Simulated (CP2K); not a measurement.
# GFN1-xTB run of C3H7Br (1-bromopropane)

What is the energy difference between two shapes of C3H7Br (1-bromopropane) at GFN1-xTB? 

Program for the calculation: CP2K 2026.2.

4 further runs of the same task are left out: 3 that didn't finish, 1 set aside as unsound or not needed.

## Step 1: The molecule

The species is C3H7Br (11 atoms), meant as a singlet with charge 0. As SMILES, `CCCBr`. The coordinates come from a PBE0-D4/def2-TZVP relaxation. This is one conformer, not always the lowest.

Bond lengths: C1–C2 1.517 Å, C2–C3 1.510 Å, C3–Br4 1.953 Å, C1–H5 1.092 Å, C1–H6 1.092 Å, C1–H7 1.093 Å, C2–H8 1.094 Å, C2–H9 1.098 Å, C3–H10 1.089 Å, C3–H11 1.088 Å. Some angles: C1–C2–C3 114.2°, C2–C3–Br4 112.5°, C1–C2–H8 110.4°, C1–C2–H9 109.7°, C3–C2–H8 109.3°, C3–C2–H9 106.4°, C2–C1–H5 111.0°, C2–C1–H6 110.9°, C2–C1–H7 111.1°, C2–C3–H10 112.1°.

## Step 2: A single-point energy at GFN1-xTB

Contents of molecule.xyz:

```xyz
11

C     -0.555400     1.176300     0.174600
C     -0.232700    -0.258200     0.548300
C      0.751200    -0.933400    -0.376500
Br     0.042600    -1.165200    -2.181600
H     -1.020500     1.228900    -0.811600
H     -1.242800     1.621500     0.896400
H      0.349400     1.789900     0.151000
H     -1.148000    -0.854800     0.598800
H      0.212600    -0.288200     1.551000
H      1.664500    -0.352300    -0.499500
H      1.004600    -1.937400    -0.042700
```

Contents of calc.inp:

```
&FORCE_EVAL
  METHOD QS
  &DFT
    &QS
      METHOD XTB
      EPS_DEFAULT 1.0E-10
      &XTB
        GFN_TYPE 1
        CHECK_ATOMIC_CHARGES F
      &END XTB
    &END QS
    &POISSON
      PERIODIC NONE
      POISSON_SOLVER ANALYTIC
    &END POISSON
    &SCF
      SCF_GUESS ATOMIC
      EPS_SCF 1.0E-07
      MAX_SCF 100
      ADDED_MOS 2
      &DIAGONALIZATION
        ALGORITHM STANDARD
      &END DIAGONALIZATION
      &MIXING
        METHOD DIRECT_P_MIXING
        ALPHA 0.4
      &END MIXING
      &SMEAR ON
        METHOD FERMI_DIRAC
        ELECTRONIC_TEMPERATURE [K] 300
      &END SMEAR
    &END SCF
    ! extra output
    &PRINT
      &MOMENTS
        PERIODIC F
        REFERENCE COM
        MAX_MOMENT 1
      &END MOMENTS
      &MO ON
        ENERGIES T
        OCCUPATION_NUMBERS T
        NDIGITS 6
        &EACH
          QS_SCF 0
        &END EACH
        ADD_LAST NUMERIC
      &END MO
      &HIRSHFELD OFF
      &END HIRSHFELD
    &END PRINT
  &END DFT
  ! atoms, cell and kinds
  &SUBSYS
    ! box in angstrom
    &CELL
      ABC 12.9 13.7 13.7
      PERIODIC NONE
    &END CELL
    &TOPOLOGY
      COORD_FILE_NAME molecule.xyz
      COORD_FILE_FORMAT XYZ
      &CENTER_COORDINATES
      &END CENTER_COORDINATES
    &END TOPOLOGY
  &END SUBSYS
&END FORCE_EVAL

&GLOBAL
  PROJECT calc
  RUN_TYPE ENERGY
  PRINT_LEVEL MEDIUM
&END GLOBAL
```

Command:

```sh
$ OMP_NUM_THREADS=1 cp2k.psmp -i calc.inp -o calc.out
```

The log of the run (excerpt; [...] marks lines left out):

```text
CP2K| version string:                                       CP2K version 2026.2
[...]
 GLOBAL| Method name                                                        CP2K
[...]
 GLOBAL| Run type                                                         ENERGY
[...]
                             - Atoms:                                         11
[...]
                             - Spherical basis functions:                     35
[...]
 Number of electrons:                                                         26
[...]
     1 P_Mix/Diag. 0.40E+00    0.0     0.56050614       -13.9801218324 -1.40E+01
[...]
    14 DIIS/Diag.  0.11E-06    0.0     0.00000008       -14.0015491212  3.55E-15
  *** SCF run converged in    14 steps ***
[...]
  Fermi energy:                                                -0.26664693893864
[...]
 TB_DIPOLE| Moment [Debye]          0.26806685       0.20931767       1.04462451
 TB_DIPOLE| Derivative [a.u.]       0.00000000       0.00000000       0.00000000
[...]
 ENERGY| Total FORCE_EVAL ( QS ) energy [hartree]            -14.001549121243102
[...]
```

Run time: 0.97 s. Hardware: 1 thread of Intel Xeon 6975P-C (Granite Rapids), shared host; peak memory 0.19 GiB.

## Step 3: The distorted shape, same level

Contents of molecule.xyz:

```xyz
11

C     -0.499392     1.257317     0.060549
C     -0.167182    -0.340875     0.586273
C      0.815181    -0.856927    -0.410149
Br    -0.032871    -1.111219    -2.213926
H     -1.239263     1.158872    -0.747246
H     -1.221243     1.566023     0.808482
H      0.291072     1.783008     0.271869
H     -1.193652    -0.785454     0.590208
H      0.143971    -0.356769     1.443247
H      1.690984    -0.436356    -0.566186
H      0.841921    -2.096188     0.045589
```

Contents of gas.inp:

```
&GLOBAL
   PROJECT_NAME gas
   RUN_TYPE ENERGY
   PRINT_LEVEL MEDIUM
&END GLOBAL

&FORCE_EVAL
   METHOD QS
   &DFT
      &QS
         METHOD XTB
         EPS_DEFAULT 1.0E-10
         &XTB
            GFN_TYPE 1
            CHECK_ATOMIC_CHARGES F
         &END XTB
      &END QS
      &POISSON
         PERIODIC NONE
         POISSON_SOLVER ANALYTIC
      &END POISSON
      &SCF
         SCF_GUESS ATOMIC
         EPS_SCF 1.0E-07
         MAX_SCF 100
         ADDED_MOS 2
         &DIAGONALIZATION
            ALGORITHM STANDARD
         &END DIAGONALIZATION
         &MIXING
            METHOD DIRECT_P_MIXING
            ALPHA 0.4
         &END MIXING
         &SMEAR ON
            METHOD FERMI_DIRAC
            ELECTRONIC_TEMPERATURE [K] 300
         &END SMEAR
      &END SCF
      &PRINT
         &MOMENTS
            PERIODIC F
            REFERENCE COM
            MAX_MOMENT 1
         &END MOMENTS
         &MO ON
            ENERGIES T
            OCCUPATION_NUMBERS T
            NDIGITS 6
            &EACH
               QS_SCF 0
            &END EACH
            ADD_LAST NUMERIC
         &END MO
         &HIRSHFELD OFF
         &END HIRSHFELD
      &END PRINT
   &END DFT
   &SUBSYS
      &CELL
         ABC 12.9 13.9 13.7
         PERIODIC NONE
      &END CELL
      &TOPOLOGY
         COORD_FILE_NAME molecule.xyz
         COORD_FILE_FORMAT XYZ
         &CENTER_COORDINATES
         &END CENTER_COORDINATES
      &END TOPOLOGY
   &END SUBSYS
&END FORCE_EVAL
```

Command:

```sh
$ OMP_NUM_THREADS=1 cp2k.psmp gas.inp > gas.out
```

The log of the run (excerpt; [...] marks lines left out):

```text
CP2K| version string:                                       CP2K version 2026.2
[...]
 GLOBAL| Method name                                                        CP2K
[...]
 GLOBAL| Run type                                                         ENERGY
[...]
                             - Atoms:                                         11
[...]
                             - Spherical basis functions:                     35
[...]
 Number of electrons:                                                         26
[...]
     1 P_Mix/Diag. 0.40E+00    0.0     0.63716066       -13.8630169704 -1.39E+01
[...]
    16 DIIS/Diag.  0.38E-07    0.0     0.00000006       -13.8911168005 -2.84E-14
  *** SCF run converged in    16 steps ***
[...]
  Fermi energy:                                                -0.27832557556345
[...]
 TB_DIPOLE| Moment [Debye]          0.36881437       0.25993556       1.11570478
 TB_DIPOLE| Derivative [a.u.]       0.00000000       0.00000000       0.00000000
[...]
 ENERGY| Total FORCE_EVAL ( QS ) energy [hartree]            -13.891116800525136
[...]
```

Run time: 0.97 s. Hardware: 1 thread of Intel Xeon 6975P-C (Granite Rapids), shared host; peak memory 0.19 GiB.

## Step 4: Results

At GFN1-xTB:

| quantity | value |
| --- | --- |
| first shape: total energy | -14.00155 Eh |
| first shape: dipole moment (from atomic charges alone) | 1.10 D |
| first shape: HOMO energy | -11.44 eV |
| first shape: LUMO energy | -6.36 eV |
| first shape: HOMO–LUMO gap | 5.08 eV |
| first shape: dispersion energy | -9.36 kJ/mol |
| distorted shape: total energy | -13.89112 Eh |
| distorted shape: dipole moment (from atomic charges alone) | 1.20 D |
| distorted shape: HOMO energy | -11.34 eV |
| distorted shape: LUMO energy | -6.68 eV |
| distorted shape: HOMO–LUMO gap | 4.66 eV |
| distorted shape: dispersion energy | -9.44 kJ/mol |
| energy change with the atoms displaced | 3.005 eV |

What this shows: With the atoms displaced the energy rises by 3.01 eV (69 kcal/mol). The first shape isn't relaxed at this level, so the change isn't measured from a minimum. The dipole (first shape) comes from point charges on the atoms alone, without atomic dipoles, so it is partial. The dipole (distorted shape) comes from point charges on the atoms alone, without atomic dipoles, so it is partial.
